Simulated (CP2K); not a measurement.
**GFN2-xTB run of [GaH2Cl2]− (SMILES [Cl][GaH2-][Cl])**

What is the vertical ionisation energy of [GaH2Cl2]− at GFN2-xTB? 

Program for the calculation: CP2K 2026.2.

3 further runs of the same task are left out: 1 that didn't finish, 2 set aside as unsound or not needed.

### Step 1. The structure to begin with

The species is [GaH2Cl2]− (5 atoms), meant as a singlet with charge -1. SMILES: `[Cl][GaH2-][Cl]`. The shape comes from GFN2-xTB, which is rough for such elements, and wasn't checked as a minimum.

Bond lengths: Cl1–Ga2 2.141 Å, Ga2–Cl3 2.142 Å, Ga2–H4 1.575 Å, Ga2–H5 1.575 Å. Angles: Cl1–Ga2–Cl3 109.8°, Cl1–Ga2–H4 108.8°, Cl1–Ga2–H5 108.7°, Cl3–Ga2–H4 108.9°, Cl3–Ga2–H5 108.8°, H4–Ga2–H5 111.7°.

### Step 2. Energy and forces at GFN2-xTB

The input, molecule.pdb:

```
HETATM    1 Cl   MOL A   1      -2.055   0.184   0.032  1.00  0.00          CL
HETATM    2 Ga   MOL A   1       0.079   0.067  -0.093  1.00  0.00          GA
HETATM    3 Cl   MOL A   1       0.823  -1.250   1.423  1.00  0.00          CL
HETATM    4 H    MOL A   1       0.475  -0.505  -1.506  1.00  0.00           H
HETATM    5 H    MOL A   1       0.678   1.504   0.143  1.00  0.00           H
END
```

The input, mol.inp:

```
&GLOBAL
   PROJECT_NAME mol
   RUN_TYPE ENERGY_FORCE
   PRINT_LEVEL MEDIUM
&END GLOBAL

&FORCE_EVAL
   METHOD QS
   &DFT
      CHARGE -1
      &QS
         METHOD XTB
         EPS_DEFAULT 1.0E-10
         &XTB
            GFN_TYPE TBLITE
            &TBLITE
               METHOD GFN2
            &END TBLITE
            CHECK_ATOMIC_CHARGES F
         &END XTB
      &END QS
      ! cluster boundary conditions
      &POISSON
         PERIODIC NONE
         POISSON_SOLVER ANALYTIC
      &END POISSON
      ! self-consistent field
      &SCF
         SCF_GUESS ATOMIC
         EPS_SCF 1.0E-07
         MAX_SCF 150
         ADDED_MOS 4
         &DIAGONALIZATION
            ALGORITHM STANDARD
         &END DIAGONALIZATION
         &MIXING
            METHOD DIRECT_P_MIXING
            ALPHA 0.4
         &END MIXING
         &SMEAR ON
            METHOD FERMI_DIRAC
            ELECTRONIC_TEMPERATURE [K] 300
         &END SMEAR
      &END SCF
      ! extra output
      &PRINT
         &MOMENTS
            PERIODIC F
            REFERENCE COM
            MAX_MOMENT 1
         &END MOMENTS
         &MO ON
            ENERGIES T
            OCCUPATION_NUMBERS T
            NDIGITS 6
            &EACH
               QS_SCF 0
            &END EACH
            ADD_LAST NUMERIC
         &END MO
         &HIRSHFELD OFF
         &END HIRSHFELD
      &END PRINT
   &END DFT
   ! atoms, cell and kinds
   &SUBSYS
      &CELL
         ABC 12.9 12.8 12.9
         PERIODIC NONE
      &END CELL
      &TOPOLOGY
         COORD_FILE_NAME molecule.pdb
         COORD_FILE_FORMAT PDB
         CONN_FILE_FORMAT OFF
         &CENTER_COORDINATES
         &END CENTER_COORDINATES
      &END TOPOLOGY
   &END SUBSYS
   ! extra output
   &PRINT
      &FORCES ON
      &END FORCES
   &END PRINT
&END FORCE_EVAL
```

Launch:

```console
$ OMP_NUM_THREADS=1 cp2k.psmp -i mol.inp -o mol.out
```

Output:

```text
CP2K| version string:                                       CP2K version 2026.2
 CP2K| Input file name                                                   mol.inp

 GLOBAL| Basis set file name                                           BASIS_SET
 GLOBAL| Potential file name                                           POTENTIAL
 GLOBAL| Coordinate file name                                       molecule.pdb
 GLOBAL| Method name                                                        CP2K
 GLOBAL| Project name                                                        mol
 GLOBAL| Run type                                                   ENERGY_FORCE
 GLOBAL| FFT library                                                       FFTW3
 GLOBAL| Diagonalization library                                       ScaLAPACK
 GLOBAL| Global print level                                               MEDIUM
 GLOBAL| Total number of message passing processes                             1
 GLOBAL| Number of threads for this process                                    1
 GLOBAL| CPU model name                                                  UNKNOWN

 CELL| Volume [angstrom^3]:                                          2130.048000
 CELL| Vector a [angstrom]:      12.900     0.000     0.000   |a| =    12.900000
 CELL| Vector b [angstrom]:       0.000    12.800     0.000   |b| =    12.800000
 CELL| Vector c [angstrom]:       0.000     0.000    12.900   |c| =    12.900000
 CELL| Angle (b,c), alpha [degree]:                                    90.000000
 CELL| Angle (a,c), beta  [degree]:                                    90.000000
 CELL| Angle (a,b), gamma [degree]:                                    90.000000
 CELL| Numerically orthorhombic:                                             YES
 CELL| Periodicity                                                          NONE

                  #####   #####        #     #   #     #       #
                 #     # #     #      #    ##### #     #   # #####  ####
                 #     # #           #       #   ###   #       #   #    #
                 #     #  #####     #        #   #  #  #   #   #   ######
                 #   # #       #   #         #   #   # #   #   #   #
                 #    #  #     #  #          #   #  #  # # #   #    #   #
                  #### #  #####  #           #   ###   ##  #   #     ###

                                   GFN2-xTB
                                 Version 0.0

 xTB| Parameter file                                             xTB1_parameters
 xTB| Basis expansion STO-NG                                                   6
 xTB| Basis expansion STO-NG for Hydrogen                                      4
 xTB| Repulsive pair potential accuracy                               0.1000E-09
 xTB| Repulsive enhancement factor                                      0.000000
 xTB| Halogen interaction potential                                            T
 xTB| Halogen interaction potential cutoff radius                         20.000
 xTB| Nonbonded interactions                                                   F
 xTB| vdW potential type:                                              DFTD3(BJ)
 xTB| D3 Dispersion: Parameter                                         dftd3.dat
 xTB| Huckel constants ks kp kd                        1.850     2.250     2.000
 xTB| Huckel constants ksp k2sh                                  2.080     2.850
 xTB| Mataga-Nishimoto exponent                                            2.000
 xTB| Repulsion potential exponent                                         1.500
 xTB| Coordination number scaling kcn(s) kcn(p) kc     0.006    -0.003    -0.005
 xTB| Electronegativity scaling                                           -0.007
 xTB| Halogen potential scaling kxr kx2                          1.300     0.440
 xTB| SCC mixer:                                                       AUTO
 xTB| tblite accuracy:                                                 1.000E+00
 xTB| tblite SCC mixer damping:                                            0.400
 xTB| tblite SCC mixer iterations:                                           250
 xTB| tblite SCC mixer memory:                                               250
 xTB| tblite SCC mixer solver:                                         GVD
 xTB| tblite SCC mixer omega0:                                         1.000E-02
 xTB| tblite SCC mixer min weight:                                     1.000E+00
 xTB| tblite SCC mixer max weight:                                     1.000E+05
 xTB| tblite SCC mixer weight factor:                                  1.000E-02

 ATOMIC KIND INFORMATION

  1. Atomic kind: CL                                    Number of atoms:       2

     Orbital Basis Set                                                 CL_STO-4G

       Number of orbital shell sets:                                           3
       Number of orbital shells:                                               3
       Number of primitive Cartesian functions:                               11
       Number of Cartesian basis functions:                                   10
       Number of spherical basis functions:                                    9
       Norm type:                                                              3

     AE Potential information for                                       Chlorine
       Gaussian exponent of the core charge distribution:               2.040608
       Electronic configuration (s p d ...):                       2   5   0   0

  2. Atomic kind: GA                                    Number of atoms:       1

     Orbital Basis Set                                                 GA_STO-4G

       Number of orbital shell sets:                                           3
       Number of orbital shells:                                               3
       Number of primitive Cartesian functions:                               11
       Number of Cartesian basis functions:                                   10
       Number of spherical basis functions:                                    9
       Norm type:                                                              3

     AE Potential information for                                        Gallium
       Gaussian exponent of the core charge distribution:               1.259763
       Electronic configuration (s p d ...):                       2   1   0   0

  3. Atomic kind: H                                     Number of atoms:       2

     Orbital Basis Set                                                 H _STO-3G

       Number of orbital shell sets:                                           1
       Number of orbital shells:                                               1
       Number of primitive Cartesian functions:                                3
       Number of Cartesian basis functions:                                    1
       Number of spherical basis functions:                                    1
       Norm type:                                                              3

     AE Potential information for                                       Hydrogen
       Gaussian exponent of the core charge distribution:              12.500000
       Electronic configuration (s p d ...):                       1   0   0   0

 MOLECULE KIND INFORMATION

 All atoms are their own molecule, skipping detailed information

 TOTAL NUMBERS AND MAXIMUM NUMBERS

  Total number of            - Atomic kinds:                                   3
                             - Atoms:                                          5
                             - Shell sets:                                    11
                             - Shells:                                        11
                             - Primitive Cartesian functions:                 39
                             - Cartesian basis functions:                     32
                             - Spherical basis functions:                     29

  Maximum angular momentum of the orbital basis functions:                     2

 MODULE QUICKSTEP: ATOMIC COORDINATES IN ANGSTROM

   Atom Kind Element         X             Y             Z       Z(eff)     Mass
      1    1 CL   17      5.011000      6.457000      6.523500   7.0000  35.4530
      2    2 GA   31      7.145000      6.340000      6.398500   3.0000  69.7230
      3    1 CL   17      7.889000      5.023000      7.914500   7.0000  35.4530
      4    3 H     1      7.541000      5.768000      4.985500   1.0000   1.0079
      5    3 H     1      7.744000      7.777000      6.634500   1.0000   1.0079

 SCF PARAMETERS         Density guess:                                    ATOMIC
                        --------------------------------------------------------
                        max_scf:                                             150
                        max_scf_history:                                       0
                        max_diis:                                              4
                        --------------------------------------------------------
                        eps_scf:                                        1.00E-07
                        eps_scf_history:                                0.00E+00
                        eps_diis:                                       1.00E-01
                        eps_eigval:                                     1.00E-05
                        --------------------------------------------------------
                        level_shift [a.u.]:                             0.000000
                        added MOs                                        19    0
                        --------------------------------------------------------
                        Mixing method:                           DIRECT_P_MIXING
                        --------------------------------------------------------
                        Smear method:                                FERMI_DIRAC
                        Electronic temperature [K]:                        300.0
                        Electronic temperature [a.u.]:                  9.50E-04
                        Accuracy threshold:                             1.00E-10
                        --------------------------------------------------------
                        No outer SCF

 PW_GRID| Information for grid number                                          1
 PW_GRID| Cutoff [a.u.]                                                      1.0
 PW_GRID| spherical cutoff:                                                   NO
 PW_GRID|   Bounds   1             -6       5                Points:          12
 PW_GRID|   Bounds   2             -6       5                Points:          12
 PW_GRID|   Bounds   3             -6       5                Points:          12
 PW_GRID| Volume element (a.u.^3)   8.318         Volume (a.u.^3)     14374.2766
 PW_GRID| Grid span                                                    FULLSPACE

 POISSON| Solver                                                        ANALYTIC
 POISSON| Periodicity                                                       NONE

 Extrapolation method: initial_guess

 Number of electrons:                                                         20
 Number of occupied orbitals:                                                 10
 Number of molecular orbitals:                                                29

 Number of orbital functions:                                                 29
 Number of independent orbital functions:                                     29

 SCF WAVEFUNCTION OPTIMIZATION

  Step     Update method      Time    Convergence         Total energy    Change
  ------------------------------------------------------------------------------
     1 TBLite/Diag 0.40E+00    0.0     1.41991665       -11.5234429219 -1.15E+01
     2 TBLite/Diag 0.40E+00    0.0     0.99005738       -11.7149399322 -1.91E-01
     3 TBLite/Diag 0.40E+00    0.0     0.01512032       -11.7152576279 -3.18E-04
     4 TBLite/Diag 0.40E+00    0.0     0.01718272       -11.7157758588 -5.18E-04
     5 TBLite/Diag 0.40E+00    0.0     0.00572610       -11.7158051092 -2.93E-05
     6 TBLite/Diag 0.40E+00    0.0     0.00817605       -11.7158706054 -6.55E-05
     7 TBLite/Diag 0.40E+00    0.0     0.00322476       -11.7158731399 -2.53E-06
     8 TBLite/Diag 0.40E+00    0.0     0.00064279       -11.7158733019 -1.62E-07
     9 TBLite/Diag 0.40E+00    0.0     0.00031890       -11.7158733230 -2.11E-08
    10 TBLite/Diag 0.40E+00    0.0     0.00020042       -11.7158733397 -1.67E-08
    11 TBLite/Diag 0.40E+00    0.0     0.00004301       -11.7158733398 -1.58E-10
    12 TBLite/Diag 0.40E+00    0.0     0.00001391       -11.7158733399 -9.22E-11
    13 TBLite/Diag 0.40E+00    0.0     0.00000381       -11.7158733399 -6.97E-12
    14 TBLite/Diag 0.40E+00    0.0     0.00000101       -11.7158733399 -5.95E-13
    15 TBLite/Diag 0.40E+00    0.0     0.00000043       -11.7158733399 -1.87E-13
    16 TBLite/Diag 0.40E+00    0.0     0.00000022       -11.7158733399 -2.49E-14
    17 TBLite/Diag 0.40E+00    0.0     0.00000008       -11.7158733399 -8.88E-15

  *** SCF run converged in    17 steps ***

  Core Hamiltonian energy:                                    -11.82236314896569
  Repulsive potential energy:                                   0.01234827157866
  Electrostatic energy:                                         0.09811783939188
  Self-consistent dispersion energy:                           -0.00397715065012
  Non-self consistent dispersion energy:                        0.00000084871407
  Correction for halogen bonding:                               0.00000000000000
  Electronic entropic energy:                                  -0.00000000000000
  Fermi energy:                                                 0.03128680183010

  Total energy:                                               -11.71587333993121
  Total energy (extrapolated to T->0):                        -11.71587333993121

 MULLIKEN POPULATION ANALYSIS

  # Atom   Element   Kind        Atomic population                    Net charge
       1     CL         1                 7.279005                     -0.279005
       3     CL         1                 7.278936                     -0.278936
       2     GA         2                 3.179792                     -0.179792
       4     H          3                 1.131065                     -0.131065
       5     H          3                 1.131202                     -0.131202
 # Total charge                          20.000000                     -1.000000

 TB_DIPOLE| Dipole type                                             non-periodic
 TB_DIPOLE| Ref. Point [Bohr]      12.86253382      11.42880629      12.84642976
 TB_DIPOLE| Moment [a.u.]          -0.15318655      -0.13414820       0.18146187
 TB_DIPOLE| Moment [Debye]         -0.38936132      -0.34097069       0.46123002
 TB_DIPOLE| Derivative [a.u.]       0.00000000       0.00000000       0.00000000

 MO| EIGENVALUES AND OCCUPATION NUMBERS
 MO|
 MO|  Index      Eigenvalue [a.u.]        Eigenvalue [eV]             Occupation
 MO|      1              -0.902575             -24.560318               2.000000
 MO|      2              -0.899351             -24.472580               2.000000
 MO|      3              -0.392205             -10.672436               2.000000
[... 25 lines of this table left out ...]
 MO|     29               1.506815              41.002527               0.000000
 MO| Sum:                                                              20.000000
 MO| E(Fermi):            0.031287 a.u.          0.851357 eV
 MO| Band gap:            0.315777 a.u.          8.592735 eV

 ENERGY| Total FORCE_EVAL ( QS ) energy [hartree]            -11.715873339931207

 FORCES| Atomic forces [hartree/bohr]
 FORCES|   Atom     x               y               z               |f|
 FORCES|      1 -2.93054203E-04 -4.78680254E-05  2.16085284E-05   2.97723097E-04
 FORCES|      2  5.41837726E-05  6.05424729E-05 -2.27707210E-05   8.43787768E-05
 FORCES|      3  3.66774706E-05 -8.88535362E-05  5.02549181E-05   1.08470017E-04
 FORCES|      4  6.45728997E-05  1.69525259E-05  8.19220141E-06   6.72618738E-05
 FORCES|      5  1.37620060E-04  5.92265628E-05 -5.72849269E-05   1.60401464E-04
 FORCES| Sum    -4.15791533E-17  9.63584681E-18 -1.05032085E-17
 FORCES| Total atomic force                                       4.39544415E-17

 MEMORY| Estimated peak process memory [MiB]                                 139

 -------------------------------------------------------------------------------
 ----                             MULTIGRID INFO                            ----
 -------------------------------------------------------------------------------
 total grid count     :           650              cutoff [a.u.]            1.00

 -------------------------------------------------------------------------------
 -                                                                             -
 -                                T I M I N G                                  -
 -                                                                             -
 -------------------------------------------------------------------------------
 SUBROUTINE                       CALLS  ASD         SELF TIME        TOTAL TIME
                                MAXIMUM       AVERAGE  MAXIMUM  AVERAGE  MAXIMUM
 CP2K                                 1  1.0    0.004    0.004    0.054    0.054
 qs_forces                            1  2.0    0.000    0.000    0.043    0.043
 qs_energies                          1  3.0    0.000    0.000    0.040    0.040
 scf_env_do_scf                       1  4.0    0.000    0.000    0.035    0.035
 scf_env_do_scf_inner_loop           17  5.0    0.003    0.003    0.035    0.035
 qs_scf_new_mos                      17  6.0    0.000    0.000    0.025    0.025
 cp_dbcsr_plus_fm_fm_t               19  7.9    0.000    0.000    0.015    0.015
 calculate_dm_sparse                 18  7.0    0.000    0.000    0.014    0.014
 dbcsr_multiply_generic              19  8.9    0.001    0.001    0.011    0.011
 make_m2s                            38  9.9    0.000    0.000    0.006    0.006
 rebuild_ks_matrix                   18  6.8    0.000    0.000    0.005    0.005
 build_tblite_ks_matrix              18  7.8    0.004    0.004    0.005    0.005
 copy_dbcsr_to_fm                    35  7.4    0.000    0.000    0.005    0.005
 qs_init_subsys                       1  2.0    0.001    0.001    0.005    0.005
 qs_ks_update_qs_env                 17  6.0    0.000    0.000    0.004    0.004
 -------------------------------------------------------------------------------

 -------------------------------------------------------------------------------
```

It took 0.42 s on 1 thread of Arm Neoverse N1, shared host; peak memory 0.14 GiB.

(Continued in part 2 of 2.)
